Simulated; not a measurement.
# Si on a two-dimensional sheet of InSb of the honeycomb type: a probe moved over the surface at fixed height

How does the energy of Si on a two-dimensional sheet of InSb of the honeycomb type (2 atoms of substrate and one adsorbate in a 1 × 1 cell) change over two coordinates at once? A grid of runs gives the map.

Method: DFT PBE+D3(BJ), scalar-relativistic, plane waves, PAW.

9 further runs of the same task are left out: 9 set aside as unsound or not needed. Runs told in other sessions of the task aren't counted.

**1. The starting structure**

Symmetry: P3m1, No. 156, trigonal system. Conventional cell: a = 4.645 Å, b = 4.645 Å, c = 17.875 Å, α = 90.00°, β = 90.00°, γ = 120.00°. Around In (site symmetry 3m) lie 3 Sb at 2.79 Å. Sb (site symmetry 3m) has 3 In at 2.79 Å in its first shell of neighbours.

Structure file:

```cif
data_structure
_symmetry_space_group_name_H-M 'P 1'
_symmetry_Int_Tables_number 1
_cell_length_a 4.6453
_cell_length_b 4.6453
_cell_length_c 17.8746
_cell_angle_alpha 90.000
_cell_angle_beta 90.000
_cell_angle_gamma 120.000
_cell_volume 334.04
loop_
_atom_site_label
_atom_site_type_symbol
_atom_site_fract_x
_atom_site_fract_y
_atom_site_fract_z
_atom_site_occupancy
In1 In 0.33333 0.66667 0.26711 1
Sb1 Sb 0.66667 0.33333 0.22378 1
```

This is the clean substrate in the cell of the map, relaxed beforehand with the same method.

**2. Plan of the scan**

Atoms count from 1 in the order of the input.

Si is moved over the surface cell at a fixed height above a rigid substrate; the origin of the map has the adsorbate above In1; the height is held at 2.80 Å.

First coordinate, position of Si3 along the first surface vector, from above In1: 9 values from 0.000 to 0.889, periodic. Second coordinate, position of Si3 along the second surface vector, from above In1: 9 values from 0.000 to 0.889, periodic.

Nothing else is relaxed. Points are written as (first, second).

The two vectors of the plane (Å): (4.645, 0.000, 0.000); (-2.323, 4.023, 0.000).

Below, 8 of the grid's runs; all are launched alike.

**3. The run at (0/9, 6/9) of the map's two axes**

A dipole layer in the vacuum cancels the field that periodic copies would set up if the slab's two faces differ.

input.yaml

```yaml
crystal:
  lattice:
    - [4.6453220799, 0.0, 0.0]
    - [-2.32266104, 4.0229669299, 0.0]
    - [0.0, 0.0, 17.87455784]
  atoms:
    - { symbol: In, position: [0.3333333333, 0.6666666667, 0.2671147383] }
    - { symbol: Sb, position: [0.6666666667, 0.3333333333, 0.2237817593] }
    - { symbol: Si, position: [0.3333333333, 1.3333333333, 0.4237619698], spin: 2.0 }
basis:
  ecutwfc: 420
kpoints:
  mp_grid: { grid: [6, 6, 1] }
hamiltonian:
  xc: pbe
  pseudopotentials: { kind: paw, paw: { folder: soft_1 } }
  dispersion: d3bj
scf:
  occupations: { method: gaussian, width: 0.05 }
output:
  forces: true
  eigenvalues: true
  populations: true
magnetization:
  spin_polarized: true
efield:
  axis: 3
  dipole_correction: true
  ramp_width: 0.04
```

On the command line:

```console
> dft run input.yaml --threads 1 --pin off --max-ram 3072MiB --backend cpu --events-out ev --progress --plain --runs-dir out
```

The log of the run, shortened:

```text
Warning: RAYON_NUM_THREADS=1 ignored (pool sized by the plan → 1); use --threads N
[...]
Pseudopotentials: kind: paw
Pseudopotential: In, paw, valence charge 13, recommended cutoff 420 eV (normal), <dir>
Pseudopotential: Sb, paw, valence charge 15, recommended cutoff 420 eV (normal), <dir>
Pseudopotential: Si, paw, valence charge 4, recommended cutoff 420 eV (normal), <dir>
Functional definition: PBE
[...]
Crystal: 3 atoms, lattice volume = 334.039 Å³
Basis set: ecut = 420 eV, 6533 PW (Γ), exchange–correlation on 64×64×240 points (8 copies of the dense FFT grid, shifted against one another)
Bands: 21, of which v1, the nominal top of the filled ones, is band 16 counted from 1 (15 counted from 0)
Symmetry: 1 space group operations
k-points: 20 of 36 (time reversal used)
[...]
Starting moments: Σ|m| = 2 μB on 1 of 3 sites
[...]
SCF iter   1: F=—  HF=-12714.951730 eV  |F-HF|=—  |Δ(HF+E_count)|=         —  Δρ=9.11e-3 (↑9.11e-3 ↓6.36e-3)  dr2=1.36e0  dr2_m=9.60e-2  M=1.281 μB ∫|m|=1.325 μB  β_m=0.30  ethr=3.10e-3  p=0.000 e·Å  D=4.27e-7 V/Å  ΔV_dip=-0.00 eV  dr2_dipole=2.68e-1  V_vac-E_F(+/−)=4.84/4.84 eV  [...]
spin=Collinear: LDOS preconditioning applied to the charge; magnetization (m = ρ↑ − ρ↓) channel mixes plain (no charge-response kernel on spin).
[...]
spin-set hold released at iteration 8 (site moments contracting): the magnetisation degrees of freedom join the quasi-Newton model from the next iteration; the mixer history was flushed
[...]
density mixer auto → msr1: a metal under ldos (density of states about μ 0.91 of a free-electron gas's, 40 screened modes)
[...]
SCF iter  26: F=-12715.009528 eV  HF=-12715.009528 eV  |F-HF|=3.00e-10  |Δ(HF+E_count)|=   3.37e-9  Δρ=1.48e-7 (↑1.48e-7 ↓1.13e-7)  dr2=3.60e-10  dr2_m=3.40e-11  M=0.463 μB ∫|m|=0.484 μB  ethr=1.00e-12  p=0.009 e·Å  D=4.98e-3 V/Å  ΔV_dip=-0.09 eV  dr2_dipole=1.07e-10  [...]
SCF converged after 26 iterations
Magnetization: 0.4631 μB (16.2316 up, 15.7684 down)
Absolute magnetization: 0.4848 μB (∫|ρ↑−ρ↓|, with the PAW one-centre terms)
Spin contamination: 0.0301 ħ² per cell (⟨S²⟩ above its minimum at these occupations)
Per-site moments (μB) at R_I (Å): [(0.0013469721917904033, 1.1515287219861563), (0.0053750872440462664, 1.1515287219861563), (0.25481613647285306, 1.3198497242166605)]
Free energy (F): -12715.009528 eV
[...]
E sigma→0 (E₀):  -12715.007848 eV
Entropy (-TS):   -0.003361 eV (-1.120 meV/atom)
Fermi energy:    -1.112187 eV
Dipole field:    D = 0.004991 V/Å  (p = 0.009213 e·Å, saw-weighted, corrected)
Work function:   Φ+ = 4.1502 eV   Φ− = 4.2394 eV
Levels:          The Fermi level and band energies are counted from a zero that moves with the ramp; work functions are not
[...]
--- Forces (eV/Å), atoms counted from 1 ---
  atom   1  In    -0.02078754    -0.18377796     1.11816902
  atom   2  Sb    -0.15550933    -0.06015960     0.16413786
  atom   3  Si     0.17629919     0.24393933    -1.28228459
[...]
--- Band table (eV; the first three rows and the last of 40) ---
[... band rows left out ...]
[...]
--- Löwdin populations: 3 sites ---
  site symbol       q [e]    m [muB]
     0     In     13.0493    -0.0027
     1     Sb     14.9142     0.0094
     2     Si      3.9630     0.4546
  spilling = 0.002297 (of n_electrons = 32.000000)
```

Run time: 62 s. Hardware: 1 thread of Arm Neoverse V1, shared host; peak memory 0.58 GiB.

Read from this run: work function 4.15 eV (top face), 4.24 eV (bottom face); dipole along +c 0.009 e·Å per cell.

**4. Grid point (2/9, 4/9) of the map's two axes**

Changes to input.yaml since step 3:

```diff
@@ -8,3 +8,3 @@
     - { symbol: Sb, position: [0.6666666667, 0.3333333333, 0.2237817593] }
-    - { symbol: Si, position: [0.3333333333, 1.3333333333, 0.4237619698], spin: 2.0 }
+    - { symbol: Si, position: [0.5555555556, 1.1111111111, 0.4237619698], spin: 2.0 }
 basis:
```

On the command line:

```console
> dft run input.yaml --threads 1 --pin off --max-ram 3072MiB --backend cpu --events-out ev --progress --plain --runs-dir out
```

The log of the run, shortened:

```text
[...]
WARN: the starting moments were not kept: the SCF closed with an absolute magnetisation of 1.7e-5 μB, where they sum to 2 μB in size (1 site). That is at most 0.1 of that sum. Measured as dr2_m measures the in/out step, that magnetisation stands 2.2e-11 eV from none, at or under the [...]
SCF converged after 27 iterations
Magnetization: -0.0000 μB (16.0000 up, 16.0000 down)
Absolute magnetization: 0.0000 μB (∫|ρ↑−ρ↓|, with the PAW one-centre terms)
Spin contamination: 0.0000 ħ² per cell (⟨S²⟩ above its minimum at these occupations)
Per-site moments (μB) at R_I (Å): [(3.859900678622757e-7, 1.1515287219861563), (-7.88444758057632e-7, 1.1515287219861563), (-6.620329461019413e-7, 1.3703999631646733)]
Free energy (F): -12715.164374 eV
[...]
E sigma→0 (E₀):  -12715.164095 eV
Entropy (-TS):   -0.000557 eV (-0.186 meV/atom)
Fermi energy:    -0.956849 eV
Dipole field:    D = 0.000412 V/Å  (p = 0.000760 e·Å, saw-weighted, corrected)
Work function:   Φ+ = 4.0135 eV   Φ− = 4.0209 eV
Levels:          The Fermi level and band energies are counted from a zero that moves with the ramp; work functions are not
[...]
--- Forces (eV/Å), atoms counted from 1 ---
  atom   1  In    -0.00000000     0.08100434     1.10370248
  atom   2  Sb     0.00000000    -0.11677954     0.36232092
  atom   3  Si    -0.00000000     0.03577063    -1.46599913
[...]
--- Band table (eV; the first three rows and the last of 26) ---
  k-point 0 ↑: bands = ["-29.9318", "-29.9155", "-29.9082", "-29.8863", "-29.8705", "-15.7816", "-15.7685", "-15.7637", "-15.6967", "-15.6916", "-11.1907", "-7.9995", "-4.0859", "-1.9200", "-1.8271", "-1.3076", "-0.6553", "0.0803", "0.1614", "2.1270", "2.3732"]
[...]
--- Löwdin populations: 3 sites ---
  site symbol       q [e]    m [muB]
     0     In     13.0283     0.0000
     1     Sb     14.9216    -0.0000
     2     Si      3.9765    -0.0000
  spilling = 0.002297 (of n_electrons = 32.000000)
```

It took 44 s on 1 thread of Arm Neoverse V1, shared host; peak memory 0.53 GiB.

Read from this run: work function 4.01 eV.

**5. The run at (2/9, 8/9) of the map's two axes**

Changes to input.yaml since step 4:

```diff
@@ -8,3 +8,3 @@
     - { symbol: Sb, position: [0.6666666667, 0.3333333333, 0.2237817593] }
-    - { symbol: Si, position: [0.5555555556, 1.1111111111, 0.4237619698], spin: 2.0 }
+    - { symbol: Si, position: [0.5555555556, 1.5555555556, 0.4237619698], spin: 2.0 }
 basis:
```

On the command line:

```console
> dft run input.yaml --threads 1 --pin off --max-ram 3072MiB --backend cpu --events-out ev --progress --plain --runs-dir out
```

The log of the run, shortened:

```text
Warning: RAYON_NUM_THREADS=1 ignored (pool sized by the plan → 1); use --threads N
[...]
[... 5 set-up lines as earlier in the session ...]
[...]
Crystal: 3 atoms, lattice volume = 334.039 Å³
Basis set: ecut = 420 eV, 6533 PW (Γ), exchange–correlation on 64×64×240 points (8 copies of the dense FFT grid, shifted against one another)
Bands: 21, of which v1, the nominal top of the filled ones, is band 16 counted from 1 (15 counted from 0)
[... 1 set-up line as earlier in the session ...]
k-points: 20 of 36 (time reversal used)
[...]
Starting moments: Σ|m| = 2 μB on 1 of 3 sites
[...]
WARN: the starting moments were not kept: the SCF closed with an absolute magnetisation of 3.4e-5 μB, where they sum to 2 μB in size (1 site). That is at most 0.1 of that sum. Measured as dr2_m measures the in/out step, that magnetisation stands 1.0e-10 eV from none, at or under the [...]
Spin contamination: 0.0000 ħ² per cell (⟨S²⟩ above its minimum at these occupations)
Per-site moments (μB) at R_I (Å): [(3.433988238950182e-7, 1.1515287219861563), (1.4803154245156617e-6, 1.1515287219861563), (-1.027705507073039e-5, 1.2850453109875217)]
Free energy (F): -12715.125513 eV
[...]
E sigma→0 (E₀):  -12715.124783 eV
Entropy (-TS):   -0.001460 eV (-0.487 meV/atom)
Fermi energy:    -1.120339 eV
Dipole field:    D = 0.000451 V/Å  (p = 0.000833 e·Å, saw-weighted, corrected)
Work function:   Φ+ = 4.1954 eV   Φ− = 4.2035 eV
Levels:          The Fermi level and band energies are counted from a zero that moves with the ramp; work functions are not
[...]
--- Forces (eV/Å), atoms counted from 1 ---
  atom   1  In     0.08687554     0.00699364     1.09019646
  atom   2  Sb    -0.07703555     0.12385696     0.26235829
  atom   3  Si    -0.00984723    -0.13086124    -1.35255113
[...]
--- Band table (eV; the first three rows and the last of 40) ---
[... band rows left out ...]
[...]
--- Löwdin populations: 3 sites ---
  site symbol       q [e]    m [muB]
     0     In     13.0423     0.0000
     1     Sb     14.9125     0.0000
     2     Si      3.9702    -0.0000
  spilling = 0.002342 (of n_electrons = 32.000000)
```

Wall time 76 s (1 thread of Arm Neoverse V1, shared host); peak memory 0.59 GiB.

Read from this run: work function 4.20 eV.

**6. Point (4/9, 8/9) of the map's two axes**

Changes to input.yaml since step 5:

```diff
@@ -8,3 +8,3 @@
     - { symbol: Sb, position: [0.6666666667, 0.3333333333, 0.2237817593] }
-    - { symbol: Si, position: [0.5555555556, 1.5555555556, 0.4237619698], spin: 2.0 }
+    - { symbol: Si, position: [0.7777777778, 1.5555555556, 0.4237619698], spin: 2.0 }
 basis:
```

On the command line:

```console
> dft run input.yaml --threads 1 --pin off --max-ram 3072MiB --backend cpu --events-out ev --progress --plain --runs-dir out
```

The log of the run, shortened:

```text
[...]
at 4 of the mixer's solves, the last at iteration 17, it left a direction of its history that read negative out of its fit and stepped the other way along it
SCF converged after 29 iterations
Magnetization: 0.2119 μB (16.1060 up, 15.8940 down)
Absolute magnetization: 0.2215 μB (∫|ρ↑−ρ↓|, with the PAW one-centre terms)
Spin contamination: 0.0020 ħ² per cell (⟨S²⟩ above its minimum at these occupations)
Per-site moments (μB) at R_I (Å): [(0.0012148829684488294, 1.1515287219861563), (0.0013500522868291794, 1.1515287219861563), (0.14542971792412585, 1.5119438989548022)]
Free energy (F): -12715.088762 eV
[...]
E sigma→0 (E₀):  -12715.088170 eV
Entropy (-TS):   -0.001184 eV (-0.395 meV/atom)
Fermi energy:    -0.877279 eV
Dipole field:    D = 0.000592 V/Å  (p = 0.001093 e·Å, saw-weighted, corrected)
Work function:   Φ+ = 3.9298 eV   Φ− = 3.9404 eV
Levels:          The Fermi level and band energies are counted from a zero that moves with the ramp; work functions are not
[...]
--- Forces (eV/Å), atoms counted from 1 ---
  atom   1  In    -0.00000000     0.03637819     1.07037834
  atom   2  Sb    -0.00000000     0.20074363     0.35509953
  atom   3  Si     0.00000000    -0.23713383    -1.42547517
[...]
--- Band table (eV; the first three rows and the last of 26) ---
  k-point 0 ↑: bands = ["-29.9369", "-29.9281", "-29.9134", "-29.8964", "-29.8859", "-15.8107", "-15.8085", "-15.8072", "-15.7352", "-15.7337", "-11.2016", "-8.0334", "-4.0843", "-1.9108", "-1.8722", "-1.3192", "-0.6612", "0.0131", "0.0920", "2.0808", "2.3663"]
[...]
--- Löwdin populations: 3 sites ---
  site symbol       q [e]    m [muB]
     0     In     13.0277     0.0018
     1     Sb     14.9217     0.0022
     2     Si      3.9781     0.2067
  spilling = 0.002265 (of n_electrons = 32.000000)
```

Wall time 51 s (1 thread of Arm Neoverse V1, shared host); peak memory 0.53 GiB.

Read from this run: work function 3.93 eV.

**7. The run at (2/9, 1/9) of the map's two axes**

Changes to input.yaml since step 6:

```diff
@@ -8,3 +8,3 @@
     - { symbol: Sb, position: [0.6666666667, 0.3333333333, 0.2237817593] }
-    - { symbol: Si, position: [0.7777777778, 1.5555555556, 0.4237619698], spin: 2.0 }
+    - { symbol: Si, position: [0.5555555556, 0.7777777778, 0.4237619698], spin: 2.0 }
 basis:
```

On the command line:

```console
> dft run input.yaml --threads 1 --pin off --max-ram 3072MiB --backend cpu --events-out ev --progress --plain --runs-dir out
```

The log of the run, shortened:

```text
[...]
at 6 of the mixer's solves, the last at iteration 39, it left a direction of its history that read negative out of its fit and stepped the other way along it
SCF converged after 53 iterations
Stability not told: the SCF's own minimisation came to no verdict on its close, and a probe of this close gave no reading; the lowest value that the minimisation read is 2.3e-3 (residual 3.4e-6): no lower mode is shown, and none is ruled out
Magnetization: 0.0015 μB (16.0008 up, 15.9992 down)
Absolute magnetization: 0.0017 μB (∫|ρ↑−ρ↓|, with the PAW one-centre terms)
Spin contamination: 0.0000 ħ² per cell (⟨S²⟩ above its minimum at these occupations)
Per-site moments (μB) at R_I (Å): [(-1.1607245900797094e-5, 1.151528721991169), (0.00010054543007805622, 1.151528721991169), (0.0006236706655911988, 1.2124428913680063)]
Free energy (F): -12715.049896 eV
[...]
E sigma→0 (E₀):  -12715.048006 eV
Entropy (-TS):   -0.003779 eV (-1.260 meV/atom)
Fermi energy:    -1.321187 eV
Dipole field:    D = -0.007277 V/Å  (p = -0.013433 e·Å, saw-weighted, corrected)
Work function:   Φ+ = 4.5067 eV   Φ− = 4.3766 eV
Levels:          The Fermi level and band energies are counted from a zero that moves with the ramp; work functions are not
[...]
--- Forces (eV/Å), atoms counted from 1 ---
  atom   1  In     0.13288932     0.07672368     1.16541662
  atom   2  Sb     0.03994306     0.02306114    -0.06107170
  atom   3  Si    -0.17283761    -0.09978784    -1.10434549
[...]
--- Band table (eV; the first three rows and the last of 26) ---
[... band rows left out ...]
[...]
--- Löwdin populations: 3 sites ---
  site symbol       q [e]    m [muB]
     0     In     13.0550    -0.0000
     1     Sb     14.9005     0.0002
     2     Si      3.9665     0.0014
  spilling = 0.002438 (of n_electrons = 32.000000)
```

It took 4 min on 1 thread of Arm Neoverse V1, shared host; peak memory 0.68 GiB.

From the log: work function 4.51 eV (top face), 4.38 eV (bottom face); dipole along +c -0.013 e·Å per cell.

**8. Point (4/9, 1/9) of the map's two axes**

Changes to input.yaml since step 7:

```diff
@@ -8,3 +8,3 @@
     - { symbol: Sb, position: [0.6666666667, 0.3333333333, 0.2237817593] }
-    - { symbol: Si, position: [0.5555555556, 0.7777777778, 0.4237619698], spin: 2.0 }
+    - { symbol: Si, position: [0.7777777778, 0.7777777778, 0.4237619698], spin: 2.0 }
 basis:
```

On the command line:

```console
> dft run input.yaml --threads 1 --pin off --max-ram 3072MiB --backend cpu --events-out ev --progress --plain --runs-dir out
```

The log of the run, shortened:

```text
Warning: RAYON_NUM_THREADS=1 ignored (pool sized by the plan → 1); use --threads N
[...]
[... 5 set-up lines as earlier in the session ...]
[...]
Crystal: 3 atoms, lattice volume = 334.039 Å³
Basis set: ecut = 420 eV, 6533 PW (Γ), exchange–correlation on 64×64×240 points (8 copies of the dense FFT grid, shifted against one another)
Bands: 21, of which v1, the nominal top of the filled ones, is band 16 counted from 1 (15 counted from 0)
[... 1 set-up line as earlier in the session ...]
k-points: 20 of 36 (time reversal used)
[...]
Starting moments: Σ|m| = 2 μB on 1 of 3 sites
[...]
Per-site moments (μB) at R_I (Å): [(0.0034195733401291978, 1.1515287219861563), (-0.00698143458550232, 1.1515287219861563), (0.48711360518574953, 1.3868406472741621)]
Free energy (F): -12714.844855 eV
[...]
E sigma→0 (E₀):  -12714.843543 eV
Entropy (-TS):   -0.002624 eV (-0.875 meV/atom)
Fermi energy:    -1.176951 eV
Dipole field:    D = 0.004129 V/Å  (p = 0.007622 e·Å, saw-weighted, corrected)
Work function:   Φ+ = 4.2492 eV   Φ− = 4.3230 eV
Levels:          The Fermi level and band energies are counted from a zero that moves with the ramp; work functions are not
[...]
--- Forces (eV/Å), atoms counted from 1 ---
  atom   1  In     0.14144067     0.13755222     1.09963767
  atom   2  Sb    -0.01641717     0.14064342     0.01283507
  atom   3  Si    -0.12503096    -0.27819533    -1.11247462
[...]
--- Band table (eV; the first three rows and the last of 40) ---
[... band rows left out ...]
[...]
--- Löwdin populations: 3 sites ---
  site symbol       q [e]    m [muB]
     0     In     13.0480     0.0021
     1     Sb     14.9225    -0.0251
     2     Si      3.9581     0.8027
  spilling = 0.002230 (of n_electrons = 32.000000)
```

It took 53 s on 1 thread of Arm Neoverse V1, shared host; peak memory 0.58 GiB.

From the log: work function 4.25 eV (top face), 4.32 eV (bottom face); dipole along +c 0.008 e·Å per cell.

**9. Grid point (3/9, 6/9) of the map's two axes**

Changes to input.yaml since step 8:

```diff
@@ -8,3 +8,3 @@
     - { symbol: Sb, position: [0.6666666667, 0.3333333333, 0.2237817593] }
-    - { symbol: Si, position: [0.7777777778, 0.7777777778, 0.4237619698], spin: 2.0 }
+    - { symbol: Si, position: [0.6666666667, 1.3333333333, 0.4237619698], spin: 2.0 }
 basis:
```

On the command line:

```console
> dft run input.yaml --threads 1 --pin off --max-ram 3072MiB --backend cpu --events-out ev --progress --plain --runs-dir out
```

The log of the run, shortened:

```text
[...]
this state was not tested for a lower state beside it, because the mixer in use, unlike msr1, does not test its closes by its own steps (another_mixer; see scf.mixing.algorithm and scf.lower_state_search)
SCF converged after 23 iterations
Magnetization: 0.2222 μB (16.1111 up, 15.8889 down)
Absolute magnetization: 0.2614 μB (∫|ρ↑−ρ↓|, with the PAW one-centre terms)
Spin contamination: 0.0023 ħ² per cell (⟨S²⟩ above its minimum at these occupations)
Per-site moments (μB) at R_I (Å): [(-0.0027163638519106252, 1.1515287220995993), (-0.00372017770349243, 1.1515287220995993), (0.1671035261455187, 1.474505108768021)]
Free energy (F): -12715.178119 eV
[...]
E sigma→0 (E₀):  -12715.175975 eV
Entropy (-TS):   -0.004288 eV (-1.429 meV/atom)
Fermi energy:    -0.758924 eV
Dipole field:    D = -0.002819 V/Å  (p = -0.005203 e·Å, saw-weighted, corrected)
Work function:   Φ+ = 3.8317 eV   Φ− = 3.7813 eV
Levels:          The Fermi level and band energies are counted from a zero that moves with the ramp; work functions are not
[...]
--- Forces (eV/Å), atoms counted from 1 ---
  atom   1  In     0.00000000     0.00000000     1.07112041
  atom   2  Sb     0.00000000     0.00000000     0.44396430
  atom   3  Si     0.00000000     0.00000000    -1.51508198
[...]
--- Band table (eV; the first three rows and the last of 14) ---
  k-point 0 ↑: bands = ["-29.9440", "-29.9440", "-29.9376", "-29.9289", "-29.9289", "-15.8596", "-15.8596", "-15.8572", "-15.7844", "-15.7844", "-11.2359", "-7.9681", "-4.0833", "-1.9176", "-1.9176", "-1.4762", "-0.4609", "0.1212", "0.1212", "2.0651", "2.2829"]
[...]
--- Löwdin populations: 3 sites ---
  site symbol       q [e]    m [muB]
     0     In     13.0111    -0.0125
     1     Sb     14.9282    -0.0093
     2     Si      3.9872     0.2428
  spilling = 0.002298 (of n_electrons = 32.000000)
```

Wall time 24 s (1 thread of Arm Neoverse V1, shared host); peak memory 0.47 GiB.

From the log: work function 3.83 eV (top face), 3.78 eV (bottom face); dipole along +c -0.005 e·Å per cell.

(Continued in part 2 of 2.)
